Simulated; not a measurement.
# TiC3: a trial structure relaxed, part 3 of 4

Where does TiC3 go from the start given, ReO3 type (Pm-3m, No. 221)?

DFT r2SCAN, scalar-relativistic, plane waves, PAW.

## (4) Full relaxation (candidate A)

Contents of input.yaml:

```yaml
crystal:
  lattice:
    - [4.0488018853, 0.0, 0.0]
    - [0.0, 4.0488018853, 0.0]
    - [0.0, 0.0, 4.0488018853]
  atoms:
    - { symbol: Ti, position: [0.0, 0.0, 0.0] }
    - { symbol: C, position: [0.5, 0.0, 0.0] }
    - { symbol: C, position: [0.0, 0.5, 0.0] }
    - { symbol: C, position: [0.0, 0.0, 0.5] }
basis:
  ecutwfc: 500
kpoints:
  mp_grid: { grid: [12, 12, 12] }
hamiltonian:
  xc: r2scan
scf:
  occupations: { method: gaussian, width: 0.1 }
output:
  forces: true
  stress: true
  eigenvalues: true
relax:
  adjacent_minimum: "off"
  f_tol: 0.01
  max_steps: 80
  cell: { stress_tol: 0.05 }
```

The run is started by

```sh
$ dft run input.yaml --threads 1 --pin off --max-ram 2560MiB --backend cpu --events-out ev --progress --plain --runs-dir out
```

Standard output, shortened:

```text
Warning: RAYON_NUM_THREADS=1 ignored (pool sized by the plan → 1); use --threads N
[...]
Pseudopotentials: kind: paw
Pseudopotential: Ti, paw, valence charge 12, recommended cutoff 500 eV (meta_gga), Ti.paw
Pseudopotential: C, paw, valence charge 4, recommended cutoff 500 eV (meta_gga), C.paw
Functional definition: r2SCAN
[...]
Crystal: 4 atoms, lattice volume = 66.371 Å³
[...]
  cell:  # Å, volume = 65.9669 Å³
    - [4.040564559084799, 9.62964972193618e-35, 0.0]
    - [-3.209883240645393e-35, 4.040564559084799, 0.0]
    - [0.0, 0.0, 4.040564559084799]
  atoms:
    - { symbol: Ti, position: [-1.741988445635106e-38, -7.258285192063902e-39, -5.3227424739459474e-39] }
    - { symbol: C, position: [0.49999999999999994, -1.6935998781885987e-38, 4.354971115087653e-39] }
    - { symbol: C, position: [2.129096989685477e-38, 0.49999999999999994, 8.22605655119681e-39] }
    - { symbol: C, position: [1.354879902756502e-38, -3.242034052550597e-38, 0.49999999999999994] }
```

Run time: 80 s. Hardware: 1 thread of AMD EPYC 7R43 (Zen 3), shared host; peak memory 0.57 GiB.

Relaxation path:

| step | energy from step 1 (eV/cell) | largest force component (eV/Å) | pressure (GPa) | volume (Å³) |
| --- | --- | --- | --- | --- |
| 1 | 0.0000 | 0.0000 | -0.55 | 66.37 |
| 2 | -0.0007 | 0.0000 | -0.19 | 66.11 |
| 3 | -0.0008 | 0.0000 | 0.00 | 65.97 |
| 4 | -0.0007 | 0.0000 | 0.00 | 65.97 |

Step 1 is the start. Step 4 repeats the geometry before it on a plane-wave basis chosen anew for that cell, so its energy need not be comparable with the rows above.

|  | before | after | change |
| --- | --- | --- | --- |
| a (Å) | 4.049 | 4.041 | -0.2 % |
| b (Å) | 4.049 | 4.041 | -0.2 % |
| c (Å) | 4.049 | 4.041 | -0.2 % |
| volume (Å³/atom) | 16.59 | 16.49 | -0.6 % |
| shortest distance (Å) | 2.024 | 2.020 | -0.2 % |
| space group (0.01 Å) | Pm-3m | Pm-3m | same |

Forces and stress were held to the start's 48 operations: a distortion of lower symmetry was not tested.

## (5) Changed: mp_grid.shift [0.5, 0.5, 0.5], hubbard.sites [{species: Ti, l: d, u_eff: 3.0}], hubbard.double_counting fll

input.yaml, as its differences from that of step 4:

```diff
@@ -13,5 +13,6 @@
 kpoints:
-  mp_grid: { grid: [12, 12, 12] }
+  mp_grid: { grid: [12, 12, 12], shift: [0.5, 0.5, 0.5] }
 hamiltonian:
   xc: r2scan
+  hubbard: { sites: [{ species: Ti, l: d, u_eff: 3.0 }], double_counting: fll }
 scf:
@@ -20,4 +21,4 @@
   forces: true
+  eigenvalues: true
   stress: true
-  eigenvalues: true
 relax:
```

The run is started by

```sh
$ dft run input.yaml --threads 1 --pin off --max-ram 2560MiB --backend cpu --events-out ev --progress --plain --runs-dir out
```

Standard output:

```text
Warning: RAYON_NUM_THREADS=1 ignored (pool sized by the plan → 1); use --threads N
Ti: projections on atomic orbitals take those of the free atom [Ne] 3s2 3p6 3d2 4s2, of charge +0.00 (hamiltonian.pseudopotentials.projection_atoms); the dataset's partial waves leave at most 4.1e-7 of an orbital's norm unspanned inside its sphere
C: projections on atomic orbitals take those of the free atom [He] 2s2 2p2, of charge +0.00 (hamiltonian.pseudopotentials.projection_atoms); the dataset's partial waves leave at most 3.7e-9 of an orbital's norm unspanned inside its sphere
Engine: dft, x86_64-unknown-linux-gnu
Pseudopotentials: kind: paw
Pseudopotential: Ti, paw, valence charge 12, recommended cutoff 500 eV (meta_gga), Ti.paw
Pseudopotential: C, paw, valence charge 4, recommended cutoff 500 eV (meta_gga), C.paw
Functional definition: r2SCAN
  parameter k0 = 0.174
  parameter k1 = 0.065
  parameter a1 = 4.9479
  exchange = r2scan_x(k0 = k0, k1 = k1, a1 = a1)
  correlation = r2scan_c
Crystal: 4 atoms, lattice volume = 66.371 Å³
Basis set: ecut = 500 eV, 1743 PW (Γ), exchange–correlation on 120×120×120 points (64 copies of the dense FFT grid, shifted against one another)
Bands: 16, of which v1, the nominal top of the filled ones, is band 12 counted from 1 (11 counted from 0)
Symmetry: 48 space group operations
Space group: Pm-3m (ITA 221), of the structure as read, at distance tolerance 4.0e-5 Å
k-points: 56 of 1728
Non-local potential: Ti, projectors of the file, l = 0: 3, l = 1: 2, l = 2: 3, l = 3: 1
Non-local potential: C, projectors of the file, l = 0: 2, l = 1: 2, l = 2: 1
PAW form: soft (Blöchl's): semilocal exchange-correlation on the pseudo side does not see the compensation charge
PAW frozen core: Ti, regenerated for the run's functional (the file was generated under x = pbe(κ = 0.804, μ = 0.2195149727645171), c = pbe(β = 0.06672455060314922))
PAW frozen core: C, regenerated for the run's functional (the file was generated under x = pbe(κ = 0.804, μ = 0.2195149727645171), c = pbe(β = 0.06672455060314922))
PAW one-centre angular grid: Ti, 590 points (default); XC on 160 Gauss nodes
PAW one-centre angular grid: C, 302 points (default); XC on 239 of its mesh's 2573 points in the sphere
Initial density: superposition of atomic densities (chi_scale 0.1, normalization cell, long waves of neutral atoms under a Hubbard term (reshape's long-wave potential 0.00 eV rms, cloud 2.36 Å wide))
Initial wavefunctions: pseudopotential atomic-orbital guess
Functional: x = r2scan, c = r2scan; τ floored in thin density (d = 2e-4 eV/Å³)
SCF iter   1: F=—  HF=-3246.045829 eV  |F-HF|=—  |Δ(HF+E_count)|=         —  Δρ=7.63e-2  dr2=3.89e0  dr2_τ=1.28e-1  ethr=3.10e-3  ⟨swp⟩=4.4  Hψ=4192  notcnv=0
preconditioner: auto → LDOS  [insulator: Δε(μ)=0.147 eV  Ē_g=6.406 eV  σ=0.100 eV  W_gap=0.61  n_scr=18 (ndim 8)  ℏωp=18.2 eV  f_vac=0.040  D(μ)=1.58/eV (n_scr^D=6)  ε∞_Penn≈9.1  β→1.0]
SCF iter   2: F=—  HF=-3245.539359 eV  |F-HF|=—  |Δ(HF+E_count)|=   5.06e-1  Δρ=3.23e-2  dr2=4.39e-1  dr2_τ=6.27e-2  ethr=3.10e-3  ⟨swp⟩=2.0  Hψ=2004  notcnv=0  defer=12
SCF iter   3: F=—  HF=-3245.568852 eV  |F-HF|=—  |Δ(HF+E_count)|=   2.95e-2  Δρ=1.72e-2  dr2=1.96e-1  dr2_τ=1.74e-2  ethr=1.83e-3  ⟨swp⟩=2.1  Hψ=1765  notcnv=0  defer=12
SCF iter   4: F=—  HF=-3245.530374 eV  |F-HF|=—  |Δ(HF+E_count)|=   3.85e-2  Δρ=3.27e-3  dr2=5.50e-3  dr2_τ=3.87e-4  ethr=8.15e-4  ⟨swp⟩=3.0  Hψ=1855  notcnv=0  defer=12
SCF iter   5: F=—  HF=-3245.530210 eV  |F-HF|=—  |Δ(HF+E_count)|=   1.65e-4  Δρ=7.45e-4  dr2=2.73e-4  dr2_τ=2.16e-5  ethr=2.29e-5  ⟨swp⟩=2.7  Hψ=1715  notcnv=0  defer=12
SCF iter   6: F=—  HF=-3245.530205 eV  |F-HF|=—  |Δ(HF+E_count)|=   5.08e-6  Δρ=1.22e-4  dr2=2.73e-6  dr2_τ=4.51e-7  ethr=1.14e-6  ⟨swp⟩=2.0  Hψ=1205  notcnv=0  defer=12
SCF iter   7: F=—  HF=-3245.530207 eV  |F-HF|=—  |Δ(HF+E_count)|=   2.18e-6  Δρ=2.71e-5  dr2=2.53e-7  dr2_τ=2.17e-8  ethr=1.14e-8  ⟨swp⟩=2.0  Hψ=1539  notcnv=0  defer=12
SCF iter   8: F=-3245.530207 eV  HF=-3245.530207 eV  |F-HF|=2.08e-9  |Δ(HF+E_count)|=   3.89e-8  Δρ=3.73e-6  dr2=1.90e-9  dr2_τ=5.79e-10  ethr=4.17e-10  ⟨swp⟩=5.2  Hψ=3311  notcnv=0
SCF 1 converged in 8 iterations: F = -3245.530207 eV  dr2 = 1.90e-9
relax step   1: F+E_penalty+E_count = -3245.53020685 eV  Δ(F+E_penalty+E_count) = +0.000e0 eV  max|allowed force component| = 5.555e-30 eV/Å  Δτ_max = 0.0000 Å  P = +1.381 GPa  Ω = 66.371 Å³  (8 SCF iters, dr2 threshold 1.00e-7 eV, accepted)
Crystal: 4 atoms, lattice volume = 67.038 Å³
Initial density: handed on by an earlier stage of this run
Initial wavefunctions: those handed on with the density
iter 1 solved again at ethr=6.24e-6 eV; its pass at ethr=3.10e-3 eV (dr2=1.50e-3 eV) is discarded
SCF iter   1: F=—  HF=-3245.532167 eV  |F-HF|=—  |Δ(HF+E_count)|=         —  Δρ=9.38e-4  dr2=1.19e-3  dr2_τ=1.44e-3  ethr=6.24e-6  ⟨swp⟩=2.5  Hψ=6097  notcnv=0
preconditioner: auto → LDOS  [metal: Δε(μ)=0.028 eV  Ē_g=6.237 eV  σ=0.100 eV  W_gap=0.16  n_scr=18 (ndim 8)  ℏωp=18.1 eV  f_vac=0.103  D(μ)=1.34/eV (n_scr^D=6)  β→1.0]
SCF iter   2: F=—  HF=-3245.534078 eV  |F-HF|=—  |Δ(HF+E_count)|=   1.91e-3  Δρ=1.02e-3  dr2=8.18e-4  dr2_τ=7.27e-5  ethr=4.96e-6  ⟨swp⟩=2.6  Hψ=1614  notcnv=0
SCF iter   3: F=—  HF=-3245.533934 eV  |F-HF|=—  |Δ(HF+E_count)|=   1.43e-4  Δρ=1.55e-4  dr2=1.94e-5  dr2_τ=9.92e-7  ethr=3.41e-6  ⟨swp⟩=3.0  Hψ=1601  notcnv=0
SCF iter   4: F=—  HF=-3245.533926 eV  |F-HF|=—  |Δ(HF+E_count)|=   8.29e-6  Δρ=2.99e-5  dr2=4.33e-7  dr2_τ=1.48e-7  ethr=8.09e-8  ⟨swp⟩=2.0  Hψ=1348  notcnv=0
SCF iter   5: F=-3245.533926 eV  HF=-3245.533926 eV  |F-HF|=1.37e-8  |Δ(HF+E_count)|=   1.99e-7  Δρ=1.04e-5  dr2=5.45e-8  dr2_τ=5.30e-9  ethr=1.67e-9  ⟨swp⟩=5.2  Hψ=4023  notcnv=0
SCF 2 converged in 5 iterations: F = -3245.533926 eV  dr2 = 5.45e-8
relax step   2: F+E_penalty+E_count = -3245.53392623 eV  Δ(F+E_penalty+E_count) = -3.719e-3 eV  max|allowed force component| = 5.793e-31 eV/Å  Δτ_max = 0.0000 Å  P = +0.473 GPa  Ω = 67.038 Å³  energy of the carried Pulay correction = -1.237e-4 eV  (5 SCF iters, dr2 threshold 4.00e-7 eV, accepted)
Crystal: 4 atoms, lattice volume = 67.390 Å³
iter 1 solved again at ethr=1.72e-6 eV; its pass at ethr=3.10e-3 eV (dr2=4.13e-4 eV) is discarded
SCF iter   1: F=—  HF=-3245.533903 eV  |F-HF|=—  |Δ(HF+E_count)|=         —  Δρ=4.94e-4  dr2=3.30e-4  dr2_τ=3.94e-4  ethr=1.72e-6  ⟨swp⟩=2.5  Hψ=6026  notcnv=0
preconditioner: auto → LDOS  [metal: Δε(μ)=0.024 eV  Ē_g=6.226 eV  σ=0.100 eV  W_gap=0.13  n_scr=18 (ndim 8)  ℏωp=18.1 eV  f_vac=0.103  D(μ)=1.36/eV (n_scr^D=6)  β→1.0]
SCF iter   2: F=—  HF=-3245.534428 eV  |F-HF|=—  |Δ(HF+E_count)|=   5.25e-4  Δρ=5.35e-4  dr2=2.26e-4  dr2_τ=2.02e-5  ethr=1.37e-6  ⟨swp⟩=2.6  Hψ=1599  notcnv=0
SCF iter   3: F=—  HF=-3245.534388 eV  |F-HF|=—  |Δ(HF+E_count)|=   4.01e-5  Δρ=8.20e-5  dr2=5.45e-6  dr2_τ=2.71e-7  ethr=9.43e-7  ⟨swp⟩=3.0  Hψ=1606  notcnv=0
SCF iter   4: F=-3245.534387 eV  HF=-3245.534387 eV  |F-HF|=3.73e-8  |Δ(HF+E_count)|=   9.29e-7  Δρ=1.63e-5  dr2=1.26e-7  dr2_τ=4.18e-8  ethr=1.67e-9  ⟨swp⟩=3.0  Hψ=3692  notcnv=0
SCF 3 converged in 4 iterations: F = -3245.534387 eV  dr2 = 1.26e-7
relax step   3: F+E_penalty+E_count = -3245.53438694 eV  Δ(F+E_penalty+E_count) = -4.607e-4 eV  max|allowed force component| = 3.739e-31 eV/Å  Δτ_max = 0.0000 Å  P = +0.007 GPa  Ω = 67.390 Å³  energy of the carried Pulay correction = -1.885e-4 eV  (4 SCF iters, dr2 threshold 4.00e-7 eV, accepted)
Initial wavefunctions: pseudopotential atomic-orbital guess (no wavefunctions were taken with the density)
iter 1 solved again at ethr=2.10e-7 eV; its pass at ethr=3.10e-3 eV (dr2=5.04e-5 eV) is discarded
SCF iter   1: F=—  HF=-3245.534567 eV  |F-HF|=—  |Δ(HF+E_count)|=         —  Δρ=3.95e-5  dr2=1.63e-7  dr2_τ=2.26e-7  ethr=2.10e-7  ⟨swp⟩=3.0  Hψ=6411  notcnv=0
preconditioner: auto → LDOS  [metal: Δε(μ)=0.023 eV  Ē_g=6.230 eV  σ=0.100 eV  W_gap=0.13  n_scr=18 (ndim 8)  ℏωp=18.1 eV  f_vac=0.103  D(μ)=1.36/eV (n_scr^D=6)  β→1.0]
SCF iter   2: F=—  HF=-3245.534576 eV  |F-HF|=—  |Δ(HF+E_count)|=   8.75e-6  Δρ=1.22e-5  dr2=1.14e-7  dr2_τ=1.14e-8  ethr=6.79e-10  ⟨swp⟩=2.0  Hψ=1520  notcnv=0
SCF iter   3: F=—  HF=-3245.534576 eV  |F-HF|=—  |Δ(HF+E_count)|=   4.13e-8  Δρ=4.11e-6  dr2=3.53e-9  dr2_τ=2.16e-9  ethr=4.77e-10  ⟨swp⟩=2.5  Hψ=1568  notcnv=0
SCF iter   4: F=—  HF=-3245.534576 eV  |F-HF|=—  |Δ(HF+E_count)|=   2.44e-8  Δρ=9.05e-7  dr2=1.50e-10  dr2_τ=2.35e-11  ethr=1.47e-11  ⟨swp⟩=2.4  Hψ=1413  notcnv=0
SCF iter   5: F=-3245.534576 eV  HF=-3245.534576 eV  |F-HF|=1.32e-11  |Δ(HF+E_count)|=  2.04e-10  Δρ=2.28e-7  dr2=2.52e-11  dr2_τ=1.02e-12  ethr=1.00e-12  ⟨swp⟩=4.3  Hψ=2943  notcnv=0
SCF 4 converged in 5 iterations: F = -3245.534576 eV  dr2 = 2.52e-11
relax step   4: F+E_penalty+E_count = -3245.53457619 eV  Δ(F+E_penalty+E_count) = -1.893e-4 eV  max|allowed force component| = 1.693e-30 eV/Å  Δτ_max = 0.0000 Å  P = +0.009 GPa  Ω = 67.390 Å³  stress off target by 9.28e-3 GPa  SCF on the basis re-selected at this cell (its energy is not comparable with the rows above)  (5 SCF iters)
basis re-selected at this cell: Δ(F+E_penalty+E_count) = -1.893e-4 eV, ΔP = +0.003 GPa vs the last step (what re-selecting the basis moved, of the pressure what is left beyond the Pulay correction that the steps carried, after the strain that the cell walked since its last selection, with what the two solves' SCF thresholds leave and, on support functions, any second-order correction that the steps lacked; it is no measure of the basis error at this ecutwfc). This SCF's stress stands 9.28e-3 GPa from its target on what of the cell is left free (relax.cell.stress_tol is 5.00e-2 GPa) and its largest allowed force component is 1.69e-30 eV/Å (relax.f_tol is 1.00e-2 eV/Å): within both
SCF converged after 5 iterations
Free energy (F): -3245.534576 eV
Harris-Foulkes:  -3245.534576 eV  (|F-HF|=1.32e-11)
Internal energy: -3245.527790 eV  (E = F + TS)
E sigma→0 (E₀):  -3245.531183 eV
Entropy (-TS):   -0.006786 eV (-1.697 meV/atom)
Fermi energy:    3.152393 eV
--- Per-component energies (eV) ---
  E_band       = -310.727282
  E_kinetic    = 508.003443
  E_local      = -1886.016775  (includes V_loc(G=0)·N_el)
  E_nonlocal   = 87.005368
  E_hartree    = 733.315079
  E_xc         = -224.617411
  E_vxc        = -314.590619  (∫ρ·V_xc dr)
  E_hubbard    = 2.784540  (on-site DFT+U / exact-exchange correction)
  E_vhub       = 1.555474  (the Hubbard potential's part of the band-sum identity)
  E_paw        = -1354.031043  (= ΣΔE_a)
  E_vpaw       = -192.901580  (= ΣTr[D̂ρ^β])
  E_aug_tail   = 0.000091  (compensation charges beyond the density's cutoff)
  E_vtau       = 19.587346  (kinetic-family band-sum trace: ∫τ·v_τ [+ j·A + Jᵃ·Aᵃ] dr)
  E_ewald      = -1111.643303
  E_core_change = -0.327778  (= ΣΔE_core)
  E_smearing   = -0.006786  (= −TS)
  E_closure    = -0.000000  (closes the sum)
  Σ components = -3245.534576   (vs F -3245.534576, Δ=0.00e0)
--- Forces (eV/Å), atoms counted from 1 ---
  atom   1  Ti    -0.00000000    -0.00000000     0.00000000
  atom   2  C      0.00000000     0.00000000     0.00000000
  atom   3  C      0.00000000     0.00000000     0.00000000
  atom   4  C     -0.00000000    -0.00000000     0.00000000
  max |Σ_I F_I| component: 3.75e-30 eV/Å
--- Stress (GPa, compression-positive) ---
        0.009279       0.000000      -0.000000
        0.000000       0.009279      -0.000000
       -0.000000      -0.000000       0.009279
  P = ⅓ Tr σ = 0.0093 GPa (0.093 kbar)
--- Band table (eV; the first three rows and the last of 56) ---
  k-point 0: bands = ["-54.8044", "-30.0951", "-30.0951", "-30.0951", "-8.1236", "-5.5444", "-5.5444", "1.6561", "1.6985", "1.6985", "4.7507", "4.7507", "4.9304", "5.5992", "5.7203", "5.7203"]
  k-point 1: bands = ["-54.8044", "-30.0972", "-30.0948", "-30.0948", "-8.0365", "-5.5511", "-5.5340", "1.4998", "1.7300", "1.7433", "4.4048", "4.4552", "4.8972", "5.2451", "5.4833", "5.5972"]
  k-point 2: bands = ["-54.8043", "-30.1008", "-30.0944", "-30.0944", "-7.8753", "-5.5705", "-5.5158", "1.2172", "1.8171", "1.8336", "3.9494", "3.9698", "4.6965", "4.7625", "5.3849", "5.5403"]
  k-point 55: bands = ["-54.8040", "-30.1068", "-30.1068", "-30.1068", "-5.3717", "-5.2963", "-5.2963", "-0.2442", "0.5574", "0.5612", "0.5612", "0.7776", "0.7776", "6.6397", "6.6397", "6.6582"]
Occupation matrices written to <dir>
--- Relaxed structure (3 steps of the walk, 3 accepted, 1 SCFs on fresh bases) ---
  F+E_penalty+E_count = -3245.53457619 eV   max|allowed force component| = 1.693e-30 eV/Å   (the final SCF, on the basis selected at the relaxed cell)
  cell:  # Å, volume = 67.3898 Å³
    - [4.069410356146646, 6.419766481290786e-35, -9.62964972193618e-35]
    - [6.419766481290786e-35, 4.069410356146646, -3.209883240645393e-35]
    - [-9.62964972193618e-35, -3.209883240645393e-35, 4.069410356146646]
  atoms:
    - { symbol: Ti, position: [-1.548434174933046e-38, -6.774399512430554e-39, 2.3226512615922647e-38] }
    - { symbol: C, position: [0.5, -4.1614168436961493e-38, -7.742170871823737e-39] }
    - { symbol: C, position: [-7.742170871640118e-38, 0.5, -7.742170871823737e-39] }
    - { symbol: C, position: [-7.742170871693707e-38, 1.1322924899929207e-37, 0.5] }
```

Wall time 54 s (1 thread of AMD EPYC 7R43 (Zen 3), shared host); peak memory 0.61 GiB.

```csv
run,ending,energy change,pressure (GPa),gap (eV),force (eV/Å),cycles,time
step 4,converged,0,0.0,0.00,0.00,-,80 s
variant,converged,+717.1 meV/atom (U changed: no physical gain or loss),0.0,0.00,0.00,-,54 s
```

Changing the k-point mesh and Hubbard U moves the energy by +717.1 meV/atom, and the final volume goes from 65.97 to 67.39 Å³. The U term adds an energy of its own, so the shift says nothing about which run is better. Cost: 54 s against 80 s.

## (6) Reference for the rattle test (candidate A)

Contents of input.yaml:

```yaml
crystal:
  lattice:
    - [-4.0405645591, 0.0, 0.0]
    - [0.0, 0.0, -4.0405645591]
    - [0.0, -8.0811291182, 0.0]
  atoms:
    - { symbol: Ti, position: [1.0, 0.0, 0.5] }
    - { symbol: Ti, position: [0.0, 0.0, 0.0] }
    - { symbol: C, position: [0.5, 1.0, 0.5] }
    - { symbol: C, position: [0.5, 1.0, 1.0] }
    - { symbol: C, position: [1.0, 1.0, 0.75] }
    - { symbol: C, position: [1.0, 1.0, 0.25] }
    - { symbol: C, position: [1.0, 0.5, 0.5] }
    - { symbol: C, position: [1.0, 0.5, 0.0] }
basis:
  ecutwfc: 500
kpoints:
  mp_grid: { grid: [6, 6, 4] }
hamiltonian:
  xc: r2scan
scf:
  occupations: { method: gaussian, width: 0.1 }
output:
  forces: true
  stress: true
  eigenvalues: true
```

The run is started by

```sh
$ dft run input.yaml --threads 1 --pin off --max-ram 2560MiB --backend cpu --events-out ev --progress --plain --runs-dir out
```

Standard output, shortened:

```text
Warning: RAYON_NUM_THREADS=1 ignored (pool sized by the plan → 1); use --threads N
[...]
Pseudopotentials: kind: paw
Pseudopotential: Ti, paw, valence charge 12, recommended cutoff 500 eV (meta_gga), Ti.paw
Pseudopotential: C, paw, valence charge 4, recommended cutoff 500 eV (meta_gga), C.paw
Functional definition: r2SCAN
[...]
Crystal: 8 atoms, lattice volume = 131.934 Å³
[...]
  atom   5  C      0.00000000     0.00000000     0.00000000
  atom   6  C      0.00000000     0.00000000     0.00000000
  atom   7  C      0.00000000     0.00000000     0.00000000
  atom   8  C      0.00000000     0.00000000     0.00000000
[...]
--- Stress (GPa, compression-positive) ---
        0.567452       0.000000       0.000000
        0.000000      -0.467544       0.000000
        0.000000       0.000000       0.567452
  P = ⅓ Tr σ = 0.2225 GPa (2.225 kbar)
--- Band table (eV; the first three rows and the last of 30) ---
[...]
```

Wall time 22 s (1 thread of AMD EPYC 7R43 (Zen 3), shared host); peak memory 0.69 GiB.

The cell is 2 times the relaxed one, so that distortions of longer period can show.

(Continued in part 4 of 4.)
